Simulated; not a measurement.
**InHgF2: one candidate of a structure search**

Aim: relax a trial structure of InHgF2 and see where it ends.

Program: an electronic-structure code. Level of theory: DFT PBE, scalar-relativistic, plane waves, PAW. These are calculated values, not measurements.

1 further run of the same task is left out (it didn't finish).

## 1. The system as given

The structure is tetragonal, space group P4/mmm (No. 123). Conventional cell: a = 4.320 Å, b = 4.320 Å, c = 3.615 Å, α = 90.00°, β = 90.00°, γ = 90.00°. Around In (site symmetry 4/mmm) lie 4 F at 2.16 Å. Hg (site symmetry 4/mmm) has 8 F at 2.82 Å as nearest neighbours. F (site symmetry mmm) is surrounded by 2 In at 2.16 Å and 4 Hg at 2.82 Å.

Structure file:

```xyz
4
Lattice="4.3197 0.0000 0.0000 0.0000 4.3197 0.0000 0.0000 0.0000 3.6148" Properties=species:S:1:pos:R:3 pbc="T T T"
In    0.0000    0.0000    0.0000
Hg    2.1599    2.1599    1.8074
F     2.1599    0.0000    0.0000
F     0.0000    2.1599    0.0000
```

The cell is invented: species swapped into a database cell of NdNiO2 (P4/mmm, No. 123), with Hg on the Nd sites, In on the Ni sites and F on the O sites. Lengths come from tabulated atomic sizes and are only a guess.

## 2. The guess as it stands, on a coarse mesh

Input file input.yaml:

```yaml
crystal:
  lattice:
    - [4.31974778, 0.0, 0.0]
    - [0.0, 4.31974778, 0.0]
    - [0.0, 0.0, 3.614847]
  atoms:
    - { symbol: In, position: [0.0, 0.0, 0.0] }
    - { symbol: Hg, position: [0.5, 0.5, 0.5] }
    - { symbol: F, position: [0.5, 0.0, 0.0] }
    - { symbol: F, position: [0.0, 0.5, 0.0] }
basis:
  ecutwfc: 420
kpoints:
  mp_grid: { grid: [4, 4, 6] }
hamiltonian:
  xc: pbe
scf:
  occupations: { method: gaussian, width: 0.1 }
  lower_state_search: "off"
output:
  forces: true
  stress: true
  eigenvalues: true
```

Command:

```
$ dft run input.yaml --threads 1 --pin off --max-ram 2048MiB --backend cpu --events-out ev --progress --plain --runs-dir out
```

Log, cut to the lines that bear on the results:

```text
[...]
SCF converged after 7 iterations
Free energy (F): -21026.868278 eV
[...]
E sigma→0 (E₀):  -21026.862577 eV
Entropy (-TS):   -0.011402 eV (-2.851 meV/atom)
Fermi energy:    10.041233 eV
[...]
--- Forces (eV/Å), atoms counted from 1 ---
  atom   1  In    -0.00000000     0.00000000     0.00000000
  atom   2  Hg     0.00000000     0.00000000     0.00000000
  atom   3  F     -0.00000000     0.00000000     0.00000000
  atom   4  F      0.00000000     0.00000000     0.00000000
[...]
--- Stress (GPa, compression-positive) ---
       14.195939       0.000000       0.000000
        0.000000      14.195939       0.000000
        0.000000       0.000000       9.129402
  P = ⅓ Tr σ = 12.5071 GPa (125.071 kbar)
--- Band table (eV; the first three rows and the last of 24) ---
[...]
```

Wall time 2.2 s (1 thread of Arm Neoverse V2, shared host); peak memory 0.34 GiB.

The probe gives pressure 12.5 GPa, largest force 0.00 eV/Å, gap on this mesh none (metal). A cheap, loose relaxation comes first.

[end of part 1 of 4]
